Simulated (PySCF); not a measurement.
# Rn⁵⁸⁺, Rn⁵⁹⁺: ionisation energy in even-tempered 17s13p7d4f3g, part 2 of 2

Aim: the ionisation energy of radon from differences of total energies, at each level of theory, and how far each lands from the tabulated value where there is one.

PySCF 2.14.0; even-tempered 17s13p7d4f3g, scalar relativity by spin-free X2C-1e. The scripts are equivalent inputs of a driver's runs.

## 3. Rn⁵⁹⁺, method by method

UHF:

File input.py:

```python
from pyscf import gto, scf, dft, mp, cc
mol = gto.M(atom="Rn 0 0 0", charge=59, spin=1, symmetry="D2h",
            basis=gto.etbs([(0, 17, 16, 2.5), (1, 13, 20, 2.5), (2, 7, 20, 2.5), (3, 4, 84, 2.7), (4, 3, 130, 2.7)]),
            nucmod="G")
mf = scf.UHF(mol).sfx2c1e()
mf.irrep_nelec = {'Ag': (5, 4), 'B1g': (1, 1), 'B2g': (1, 1), 'B3g': (1, 1), 'B1u': (2, 2), 'B2u': (2, 2), 'B3u': (2, 2)}
mf.kernel()
```

What it wrote:

```text
damping factor = 0
level_shift factor = 0
DIIS = <class 'pyscf.scf.diis.CDIIS'>
diis_start_cycle = 1
diis_space = 10
diis_damp = 0
SCF conv_tol = 1e-09
SCF conv_tol_grad = None
number electrons alpha = 14  beta = 13
cycle= 1 E= -20537.46271679  delta_E= -0.00749  |g|= 0.0382  |ddm|= 0.00665
cycle= 2 E= -20537.4627218585  delta_E= -5.07e-06  |g|= 0.00118  |ddm|= 0.000215
cycle= 3 E= -20537.4627218641  delta_E= -5.58e-09  |g|= 1.39e-05  |ddm|= 9.25e-06
cycle= 4 E= -20537.4627218641  delta_E= -4e-11  |g|= 9.34e-07  |ddm|= 2.08e-07
converged SCF energy = -20537.4627218641  <S^2> = 0.75003866  2S+1 = 2.0000387
```

It used 15 s of CPU time after the integrals (shared host).

The occupied shells:

```
shell  electrons  mean orbital energy (eV)  spread (eV)  rms radius (bohr)
 1s α          1                 -102678.2            0             0.0169
 1s β          1                 -102678.0            0             0.0169
 2s α          1                  -21806.7            0             0.0681
 2s β          1                  -21796.6            0             0.0681
 2p α          3                  -19145.7       10.712             0.0632
 2p β          3                  -19134.9        2.347             0.0632
 3s α          1                   -7913.7            0              0.170
 3s β          1                   -7900.5            0              0.170
 3p α          3                   -7137.8       12.986              0.172
 3p β          3                   -7122.1        5.649              0.172
 3d α          5                   -6395.1       18.208              0.156
 3d β          4                   -6384.9       13.756              0.156
```

⟨S²⟩ = 0.750, ⟨L²⟩ = 6.00.

Spin-orbit constants on these orbitals (cm⁻¹; bare nucleus, screened nucleus, mean field): 3d 507500, 448500, 441300. To first order in LS coupling the lowest level has J = 5/2 and lies 54.7 eV below the centre of the term.

Spin-orbit coupling, absent here, splits the open shell strongly.

LDA:

input.py differs from the last one in:

```diff
@@ -4,3 +4,3 @@
             nucmod="G")
-mf = scf.UHF(mol).sfx2c1e()
+mf = dft.UKS(mol, xc="LDA,VWN").sfx2c1e()
 mf.irrep_nelec = {'Ag': (5, 4), 'B1g': (1, 1), 'B2g': (1, 1), 'B3g': (1, 1), 'B1u': (2, 2), 'B2u': (2, 2), 'B3u': (2, 2)}
```

What it wrote:

```text
damping factor = 0
level_shift factor = 0
DIIS = <class 'pyscf.scf.diis.CDIIS'>
diis_start_cycle = 1
diis_space = 10
diis_damp = 0
SCF conv_tol = 1e-09
SCF conv_tol_grad = None
number electrons alpha = 14  beta = 13
XC functionals = LDA,VWN
    P. A. M. Dirac.,  Math. Proc. Cambridge Philos. Soc. 26, 376 (1930)
    F. Bloch.,  Z. Phys. 57, 545 (1929)
    S. H. Vosko, L. Wilk, and M. Nusair.,  Can. J. Phys. 58, 1200 (1980)
cycle= 1 E= -20525.5662208434  delta_E= -0.0323  |g|= 0.102  |ddm|= 0.0359
cycle= 2 E= -20525.5662368508  delta_E= -1.6e-05  |g|= 0.00939  |ddm|= 0.000717
cycle= 3 E= -20525.5662371458  delta_E= -2.95e-07  |g|= 0.000665  |ddm|= 9.57e-05
cycle= 4 E= -20525.5662371476  delta_E= -1.81e-09  |g|= 4.38e-06  |ddm|= 7e-06
cycle= 5 E= -20525.5662371476  delta_E= 7.28e-12  |g|= 3.44e-08  |ddm|= 5.21e-08
converged SCF energy = -20525.5662371476  <S^2> = 0.75000493  2S+1 = 2.0000049
```

CPU time 2.6 s on a shared host, the integrals not counted.

PBE:

input.py differs from the last one in:

```diff
@@ -4,3 +4,3 @@
             nucmod="G")
-mf = dft.UKS(mol, xc="LDA,VWN").sfx2c1e()
+mf = dft.UKS(mol, xc="PBE").sfx2c1e()
 mf.irrep_nelec = {'Ag': (5, 4), 'B1g': (1, 1), 'B2g': (1, 1), 'B3g': (1, 1), 'B1u': (2, 2), 'B2u': (2, 2), 'B3u': (2, 2)}
```

What it wrote:

```text
damping factor = 0
level_shift factor = 0
DIIS = <class 'pyscf.scf.diis.CDIIS'>
diis_start_cycle = 1
diis_space = 10
diis_damp = 0
SCF conv_tol = 1e-09
SCF conv_tol_grad = None
number electrons alpha = 14  beta = 13
XC functionals = PBE
    J. P. Perdew, K. Burke, and M. Ernzerhof.,  Phys. Rev. Lett. 77, 3865 (1996)
    J. P. Perdew, K. Burke, and M. Ernzerhof.,  Phys. Rev. Lett. 78, 1396 (1997)
    J. P. Perdew, K. Burke, and M. Ernzerhof.,  Phys. Rev. Lett. 77, 3865 (1996)
    J. P. Perdew, K. Burke, and M. Ernzerhof.,  Phys. Rev. Lett. 78, 1396 (1997)
cycle= 1 E= -20540.1100049624  delta_E= -0.0269  |g|= 0.0426  |ddm|= 0.0281
cycle= 2 E= -20540.110008702  delta_E= -3.74e-06  |g|= 0.00192  |ddm|= 0.000325
cycle= 3 E= -20540.1100087177  delta_E= -1.56e-08  |g|= 0.000226  |ddm|= 2.24e-05
cycle= 4 E= -20540.1100087179  delta_E= -2.22e-10  |g|= 3.49e-06  |ddm|= 2.37e-06
converged SCF energy = -20540.1100087179  <S^2> = 0.75000801  2S+1 = 2.000008
```

It used 2.8 s of CPU time after the integrals (shared host).

PBE0:

input.py differs from the last one in:

```diff
@@ -4,3 +4,3 @@
             nucmod="G")
-mf = dft.UKS(mol, xc="PBE").sfx2c1e()
+mf = dft.UKS(mol, xc="PBE0").sfx2c1e()
 mf.irrep_nelec = {'Ag': (5, 4), 'B1g': (1, 1), 'B2g': (1, 1), 'B3g': (1, 1), 'B1u': (2, 2), 'B2u': (2, 2), 'B3u': (2, 2)}
```

What it wrote:

```text
damping factor = 0
level_shift factor = 0
DIIS = <class 'pyscf.scf.diis.CDIIS'>
diis_start_cycle = 1
diis_space = 10
diis_damp = 0
SCF conv_tol = 1e-09
SCF conv_tol_grad = None
number electrons alpha = 14  beta = 13
XC functionals = PBE0
    C. Adamo and V. Barone.,  J. Chem. Phys. 110, 6158 (1999)
    M. Ernzerhof and G. E. Scuseria.,  J. Chem. Phys. 110, 5029 (1999)
cycle= 1 E= -20539.8335511317  delta_E= -0.017  |g|= 0.0352  |ddm|= 0.0208
cycle= 2 E= -20539.8335534952  delta_E= -2.36e-06  |g|= 0.00112  |ddm|= 0.000165
cycle= 3 E= -20539.8335534998  delta_E= -4.57e-09  |g|= 0.000115  |ddm|= 1.22e-05
cycle= 4 E= -20539.8335534998  delta_E= -4.37e-11  |g|= 4.82e-06  |ddm|= 1.22e-06
converged SCF energy = -20539.8335534998  <S^2> = 0.75001312  2S+1 = 2.0000131
```

CPU time 5.5 s on a shared host, the integrals not counted.

r2SCAN:

input.py differs from the last one in:

```diff
@@ -4,3 +4,3 @@
             nucmod="G")
-mf = dft.UKS(mol, xc="PBE0").sfx2c1e()
+mf = dft.UKS(mol, xc="R2SCAN").sfx2c1e()
 mf.irrep_nelec = {'Ag': (5, 4), 'B1g': (1, 1), 'B2g': (1, 1), 'B3g': (1, 1), 'B1u': (2, 2), 'B2u': (2, 2), 'B3u': (2, 2)}
```

What it wrote:

```text
damping factor = 0
level_shift factor = 0
DIIS = <class 'pyscf.scf.diis.CDIIS'>
diis_start_cycle = 1
diis_space = 10
diis_damp = 0
SCF conv_tol = 1e-09
SCF conv_tol_grad = None
number electrons alpha = 14  beta = 13
XC functionals = R2SCAN
    J. W. Furness, A. D. Kaplan, J. Ning, J. P. Perdew, and J. Sun.,  J. Phys. Chem. Lett. 11, 8208-8215 (2020)
    J. W. Furness, A. D. Kaplan, J. Ning, J. P. Perdew, and J. Sun.,  J. Phys. Chem. Lett. 11, 9248-9248 (2020)
    J. W. Furness, A. D. Kaplan, J. Ning, J. P. Perdew, and J. Sun.,  J. Phys. Chem. Lett. 11, 8208-8215 (2020)
    J. W. Furness, A. D. Kaplan, J. Ning, J. P. Perdew, and J. Sun.,  J. Phys. Chem. Lett. 11, 9248-9248 (2020)
cycle= 1 E= -20540.3840869441  delta_E= -0.0158  |g|= 0.0405  |ddm|= 0.0158
cycle= 2 E= -20540.3840895155  delta_E= -2.57e-06  |g|= 0.00113  |ddm|= 0.000161
cycle= 3 E= -20540.3840895197  delta_E= -4.23e-09  |g|= 0.000106  |ddm|= 1.12e-05
cycle= 4 E= -20540.3840895197  delta_E= -7.28e-12  |g|= 7.41e-06  |ddm|= 1.17e-06
converged SCF energy = -20540.3840895197  <S^2> = 0.75001834  2S+1 = 2.0000183
```

It used 7.4 s of CPU time after the integrals (shared host).

r2SCAN0:

input.py differs from the last one in:

```diff
@@ -4,3 +4,3 @@
             nucmod="G")
-mf = dft.UKS(mol, xc="R2SCAN").sfx2c1e()
+mf = dft.UKS(mol, xc="HYB_MGGA_XC_R2SCAN0").sfx2c1e()
 mf.irrep_nelec = {'Ag': (5, 4), 'B1g': (1, 1), 'B2g': (1, 1), 'B3g': (1, 1), 'B1u': (2, 2), 'B2u': (2, 2), 'B3u': (2, 2)}
```

What it wrote:

```text
damping factor = 0
level_shift factor = 0
DIIS = <class 'pyscf.scf.diis.CDIIS'>
diis_start_cycle = 1
diis_space = 10
diis_damp = 0
SCF conv_tol = 1e-09
SCF conv_tol_grad = None
number electrons alpha = 14  beta = 13
XC functionals = HYB_MGGA_XC_R2SCAN0
    M. Bursch, H. Neugebauer, S. Ehlert, and S. Grimme.,  J. Chem. Phys. 156, 134105 (2022)
cycle= 1 E= -20540.041559437  delta_E= -0.0113  |g|= 0.035  |ddm|= 0.0124
cycle= 2 E= -20540.0415617146  delta_E= -2.28e-06  |g|= 0.00079  |ddm|= 0.000159
cycle= 3 E= -20540.0415617163  delta_E= -1.71e-09  |g|= 5.32e-05  |ddm|= 7.16e-06
cycle= 4 E= -20540.0415617163  delta_E= -1.82e-11  |g|= 5.86e-06  |ddm|= 6.01e-07
converged SCF energy = -20540.0415617163  <S^2> = 0.7500221  2S+1 = 2.0000221
```

It used 10 s of CPU time after the integrals (shared host).

PW91:

input.py differs from the last one in:

```diff
@@ -4,3 +4,3 @@
             nucmod="G")
-mf = dft.UKS(mol, xc="HYB_MGGA_XC_R2SCAN0").sfx2c1e()
+mf = dft.UKS(mol, xc="PW91,PW91").sfx2c1e()
 mf.irrep_nelec = {'Ag': (5, 4), 'B1g': (1, 1), 'B2g': (1, 1), 'B3g': (1, 1), 'B1u': (2, 2), 'B2u': (2, 2), 'B3u': (2, 2)}
```

What it wrote:

```text
damping factor = 0
level_shift factor = 0
DIIS = <class 'pyscf.scf.diis.CDIIS'>
diis_start_cycle = 1
diis_space = 10
diis_damp = 0
SCF conv_tol = 1e-09
SCF conv_tol_grad = None
number electrons alpha = 14  beta = 13
XC functionals = PW91,PW91
    J. P. Perdew. In P. Ziesche and H. Eschrig, editors, Proceedings of the 75. WE-Heraeus-Seminar and 21st Annual International Symposium on Electronic Structure of Solids, 11. Berlin, 1991. Akademie Verlag.
    J. P. Perdew, J. A. Chevary, S. H. Vosko, K. A. Jackson, M. R. Pederson, D. J. Singh, and C. Fiolhais.,  Phys. Rev. B 46, 6671 (1992)
    J. P. Perdew, J. A. Chevary, S. H. Vosko, K. A. Jackson, M. R. Pederson, D. J. Singh, and C. Fiolhais.,  Phys. Rev. B 48, 4978 (1993)
    J. P. Perdew. In P. Ziesche and H. Eschrig, editors, Proceedings of the 75. WE-Heraeus-Seminar and 21st Annual International Symposium on Electronic Structure of Solids, 11. Berlin, 1991. Akademie Verlag.
    J. P. Perdew, J. A. Chevary, S. H. Vosko, K. A. Jackson, M. R. Pederson, D. J. Singh, and C. Fiolhais.,  Phys. Rev. B 46, 6671 (1992)
    J. P. Perdew, J. A. Chevary, S. H. Vosko, K. A. Jackson, M. R. Pederson, D. J. Singh, and C. Fiolhais.,  Phys. Rev. B 48, 4978 (1993)
cycle= 1 E= -20541.5608467166  delta_E= -0.0279  |g|= 0.0466  |ddm|= 0.029
cycle= 2 E= -20541.5608502819  delta_E= -3.57e-06  |g|= 0.00139  |ddm|= 0.000344
cycle= 3 E= -20541.5608502854  delta_E= -3.52e-09  |g|= 1.49e-05  |ddm|= 8.01e-06
cycle= 4 E= -20541.5608502854  delta_E= 3.64e-12  |g|= 8.6e-07  |ddm|= 9.9e-08
converged SCF energy = -20541.5608502854  <S^2> = 0.75000808  2S+1 = 2.0000081
```

CPU time 2.8 s on a shared host, the integrals not counted.

MP2 (outer shells):

input.py differs from the last one in:

```diff
@@ -4,4 +4,5 @@
             nucmod="G")
-mf = dft.UKS(mol, xc="PW91,PW91").sfx2c1e()
+mf = scf.UHF(mol).sfx2c1e()
 mf.irrep_nelec = {'Ag': (5, 4), 'B1g': (1, 1), 'B2g': (1, 1), 'B3g': (1, 1), 'B1u': (2, 2), 'B2u': (2, 2), 'B3u': (2, 2)}
 mf.kernel()
+mp.UMP2(mf, frozen=5).kernel()
```

No log was kept for this step.

CPU time 4.4 s on a shared host, the integrals not counted.

With 17 electrons correlated, the MP2 correlation energy is -0.72968 hartree (-0.24154 same spin, -0.48814 opposite spin); the SCS form gives -0.66628. Largest pairs of shells: 3d-3d -0.3309, 3p-3d -0.2366, 3p-3p -0.0685, 3s-3d -0.0532, 3s-3p -0.0351.

Radial density 4πr²ρ of Rn⁵⁹⁺ at UHF, without picture-change correction:

```
r (bohr)  density  spin density
0.000353     7.28         0.000
0.000594     14.0         0.000
0.000999     25.9         0.000
 0.00168     45.9         0.000
 0.00283     75.3        -0.001
 0.00475      109        -0.001
 0.00800      127        -0.001
  0.0135      115         0.005
  0.0226      108         0.066
  0.0381      152         0.586
  0.0640      135         3.106
   0.108      120         7.276
   0.181     91.9         4.495
   0.305     6.49         0.308
   0.512   0.0218         0.001
```

## 4. Orbital energies side by side

Highest occupied Hartree-Fock shell of each state: Rn⁵⁸⁺ 3d at -6232.9 eV; Rn⁵⁹⁺ 3d β at -6384.9 eV.

## 5. The energy differences

Ionisation energy: Rn⁵⁸⁺ [Ar] 3d10 (1S) → Rn⁵⁹⁺ [Ar] 3d9 (2D).

```
                method  value (eV)  less the reference (eV)  CPU time, both states (s)
                   UHF      6228.7                     +5.0                         28
                   LDA      6224.5                     +0.8                          5
                   PBE      6223.8                     +0.1                        5.4
                  PBE0      6225.6                     +1.9                         11
                r2SCAN      6226.4                     +2.7                         14
               r2SCAN0      6227.6                     +3.8                         20
                  PW91      6224.3                     +0.6                        5.7
    MP2 (outer shells)      6230.4                     +6.7                         37
SCS-MP2 (outer shells)      6230.1                     +6.4                         37
```

Reference: 6169 ± 6 eV (theoretical estimate listed by NIST; NIST Atomic Spectra Database, ionization energies). A first-order spin-orbit estimate (lowest level to lowest level, LS coupling) adds -54.718 eV; the last energy column includes it. For this ion Breit and QED terms and the two-electron picture change, all absent here, are large against electron correlation.

Times are CPU seconds on a shared host without the integrals; correlated rows include their Hartree-Fock run, whose time holds the symmetry-adapted start and any spin-orbit constants, while functionals begin from orbitals already made.

## 6. Outcome

What follows sums up all 2 parts.

```
                quantity                                                         value
ionisation energy, Rn⁵⁸⁺  UHF 6228.7, MP2 (outer shells) 6230.4 eV; reference 6169 ± 6
```

In words: The methods span 6.602 eV, from PBE (6223.8) to MP2 (outer shells) (6230.4). The reference is uncertain or not like for like (spin-orbit coupling or other relativistic terms), so no ranking of close methods is drawn. All values hold for this basis alone; no basis-set limit was taken.
